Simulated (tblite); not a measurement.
**CH3BOS (SMILES SC1BO1) at GFN1-xTB**

Aim: the vertical electron affinity of CH3BOS at GFN1-xTB, from 2 runs. 

The calculation is run with tblite 0.8.0.

33 further runs of the same task are left out: 33 set aside as unsound or not needed.

### Step 1. The structure to begin with

The species is CH3BOS (7 atoms), meant as a singlet with charge 0. SMILES: `SC1BO1`. The coordinates come from a GFN2-xTB relaxation. This is one conformer, not always the lowest.

Bond lengths: S1–C2 1.802 Å, C2–B3 1.512 Å, C2–O4 1.460 Å, B3–O4 1.316 Å, S1–H5 1.334 Å, C2–H6 1.082 Å, B3–H7 1.149 Å. Some angles: S1–C2–B3 124.1°, S1–C2–O4 115.2°, B3–C2–O4 52.5°, C2–B3–O4 61.7°, C2–O4–B3 65.8°, S1–C2–H6 109.6°, B3–C2–H6 125.7°, O4–C2–H6 112.4°, C2–S1–H5 97.4°, C2–B3–H7 156.4°.

### Step 2. Energy and forces at GFN1-xTB

xtb_job.py reads:

```python
"""GFN1-xTB energy and gradient"""
import json
import numpy as np
from tblite.interface import Calculator

symbols = ["S", "C", "B", "O", "H", "H", "H"]
numbers = np.array([16, 6, 5, 8, 1, 1, 1])
positions = np.array([  # bohr
    [-2.814634, 1.377232, -1.441445],
    [-0.669889, 0.233873, 0.943370],
    [1.925329, -0.823675, 0.387772],
    [0.046223, -2.420494, 0.705208],
    [-1.116923, 1.707878, -3.275179],
    [-1.406164, 0.677939, 2.798420],
    [4.036058, -0.752772, -0.118146],
])

xtb = Calculator("GFN1-xTB", numbers, positions, charge=0, uhf=0)
xtb.set("verbosity", 0)
xtb.set("accuracy", 0.1)
xtb.add("spin-polarization", 1.0)
res = xtb.singlepoint()

print(f"E(total): {res.get('energy'):.8f} Eh")
eps = np.atleast_2d(res.get("orbital-energies")) * 27.211386
occ = np.atleast_2d(res.get("orbital-occupations"))
filled = occ.sum(axis=0) if eps.shape[0] == 1 else occ[0]
homo = np.nonzero(filled > 0.5)[0].max()
print("  MO   occupation   energy/eV")
for i in range(max(0, homo - 4), min(eps.shape[1], homo + 5)):
    print(f"{i + 1:4d} {filled[i]:10.4f} {eps[0, i]:12.4f}")
mu = res.get("dipole") * 2.541746
print(f"|mu|: {np.linalg.norm(mu):.4f} D, components " + " ".join(f"{c:.4f}" for c in mu))
q = res.get("charges")
g = res.get("gradient")
print("atom     charge      dE/dx        dE/dy        dE/dz   (Eh/bohr)")
for i, s in enumerate(symbols):
    print(f"{s:<2}{i + 1:<3} {q[i]:9.4f} {g[i, 0]:12.7f} {g[i, 1]:12.7f} {g[i, 2]:12.7f}")
print(f"gradient norm {np.linalg.norm(g):.6f} Eh/bohr")
out = {k: np.asarray(res.get(k)).tolist() for k in ("energy", "gradient", "charges", "dipole", "orbital-energies", "orbital-occupations")}
out.update(symbols=symbols, positions=(positions * 0.529177210903).tolist())
json.dump(out, open("results.json", "w"))
```

Started as:

```
python xtb_job.py
```

Output:

```text
E(total): -13.49857632 Eh
  MO   occupation   energy/eV
   7     1.0000     -14.1594
   8     1.0000     -14.0912
   9     1.0000     -12.9467
  10     1.0000     -12.0796
  11     1.0000     -10.8882
  12     0.0000      -6.5101
  13     0.0000      -4.6991
  14     0.0000      -3.5455
  15     0.0000      -2.7237
|mu|: 2.4988 D, components 2.0500 1.4222 -0.1381
atom     charge      dE/dx        dE/dy        dE/dz   (Eh/bohr)
S 1     -0.1845   -0.0040319    0.0005614   -0.0022415
C 2      0.1366    0.0038654   -0.0149422    0.0081276
B 3      0.3816   -0.0059401   -0.0163683   -0.0011516
O 4     -0.4324    0.0106061    0.0270988   -0.0010833
H 5      0.1186    0.0012585    0.0012592   -0.0014698
H 6      0.0296   -0.0011756    0.0012933   -0.0030005
H 7     -0.0496   -0.0045824    0.0010979    0.0008191
gradient norm 0.038970 Eh/bohr
```

It took 0.24 s on 1 thread of Intel Xeon at 2.70GHz, shared host.

### Step 3. The doublet anion, same level

xtb_job.py reads:

```python
# GFN1-xTB energy and gradient
import json
import numpy as np
from tblite.interface import Calculator

symbols = ["S", "C", "B", "O", "H", "H", "H"]
numbers = np.array([16, 6, 5, 8, 1, 1, 1])
positions = np.array([
    [-1.489440, 0.728800, -0.762780],
    [-0.354490, 0.123760, 0.499210],
    [1.018840, -0.435870, 0.205200],
    [0.024460, -1.280870, 0.373180],
    [-0.591050, 0.903770, -1.733150],
    [-0.744110, 0.358750, 1.480860],
    [2.135790, -0.398350, -0.062520],
]) / 0.529177210903  # angstrom to bohr

tb = Calculator("GFN1-xTB", numbers, positions, charge=-1, uhf=1)
tb.set("verbosity", 0)
tb.set("accuracy", 0.1)
tb.add("spin-polarization", 1.0)
sp = tb.singlepoint()

print(f"Energy: {sp.get('energy') * 2625.4996:.8f} kJ/mol")
eps = np.atleast_2d(sp.get("orbital-energies")) * 27.211386
occ = np.atleast_2d(sp.get("orbital-occupations"))
filled = occ.sum(axis=0) if eps.shape[0] == 1 else occ[0]
homo = np.nonzero(filled > 0.5)[0].max()
print(f"HOMO {eps[0, homo]:.4f} eV")
if homo + 1 < eps.shape[1]:
    print(f"LUMO {eps[0, homo + 1]:.4f} eV, gap {eps[0, homo + 1] - eps[0, homo]:.4f} eV")
mu = sp.get("dipole") * 2.541746
print(f"Dipole moment: {np.linalg.norm(mu):.4f} D, components " + " ".join(f"{c:.4f}" for c in mu))
q = sp.get("charges")
g = sp.get("gradient")
print("atom     charge      dE/dx        dE/dy        dE/dz   (Eh/bohr)")
for i, s in enumerate(symbols):
    print(f"{s:<2}{i + 1:<3} {q[i]:9.4f} {g[i, 0]:12.7f} {g[i, 1]:12.7f} {g[i, 2]:12.7f}")
print(f"gradient norm {np.linalg.norm(g):.6f} Eh/bohr")
out = {k: np.asarray(sp.get(k)).tolist() for k in ("energy", "gradient", "charges", "dipole", "orbital-energies", "orbital-occupations")}
out.update(symbols=symbols, positions=(positions * 0.529177210903).tolist())
json.dump(out, open("results.json", "w"))
```

Started as:

```
python xtb_job.py
```

Output:

```text
Energy: -35697.57067519 kJ/mol
HOMO 0.9832 eV
LUMO 1.7464 eV, gap 0.7632 eV
Dipole moment: 2.3456 D, components 0.3739 2.3088 -0.1774
atom     charge      dE/dx        dE/dy        dE/dz   (Eh/bohr)
S 1     -0.3380    0.0268226   -0.0115222    0.0181057
C 2      0.1328   -0.0355462   -0.0012783   -0.0041670
B 3     -0.0584   -0.0953343   -0.0987469   -0.0010198
O 4     -0.5449    0.1132216    0.1137621   -0.0153206
H 5      0.0317   -0.0020337    0.0012403   -0.0021056
H 6     -0.0729    0.0033534   -0.0012304   -0.0033555
H 7     -0.1502   -0.0104834   -0.0022246    0.0078628
gradient norm 0.217967 Eh/bohr
```

It took 0.25 s on 1 thread of Intel Xeon at 2.70GHz, shared host.

### Step 4. Outcome

Level: GFN1-xTB.

| quantity | value |
| --- | --- |
| singlet CH3BOS: total energy | -13.49858 Eh |
| singlet CH3BOS: dipole moment | 2.50 D |
| singlet CH3BOS: HOMO energy | -10.89 eV |
| singlet CH3BOS: LUMO energy | -6.51 eV |
| singlet CH3BOS: HOMO–LUMO gap | 4.38 eV |
| singlet CH3BOS: largest force on an atom | 1.497 eV/Å |
| doublet anion: total energy | -13.59649 Eh |
| doublet anion: HOMO energy (as the program lists it) | 0.98 eV |
| doublet anion: LUMO energy (as the program lists it) | 1.75 eV |
| doublet anion: largest force on an atom | 8.291 eV/Å |
| vertical electron affinity (to the doublet anion) | 2.664 eV |

**Reading.** The largest force (singlet CH3BOS) is 1.50 eV/Å: the shape isn't a stationary point for this species at this level. A minimal valence basis can't be trusted even for the sign of an electron affinity. No empirical shift is applied, and without it xTB methods put this difference several eV too high. Mulliken charges (singlet CH3BOS) run from -0.43 on O4 to +0.38 on B3. The HOMO (doublet anion) lies at positive energy, 0.98 eV: the electron is unbound at this level or held by a compact basis; values depend on the basis.
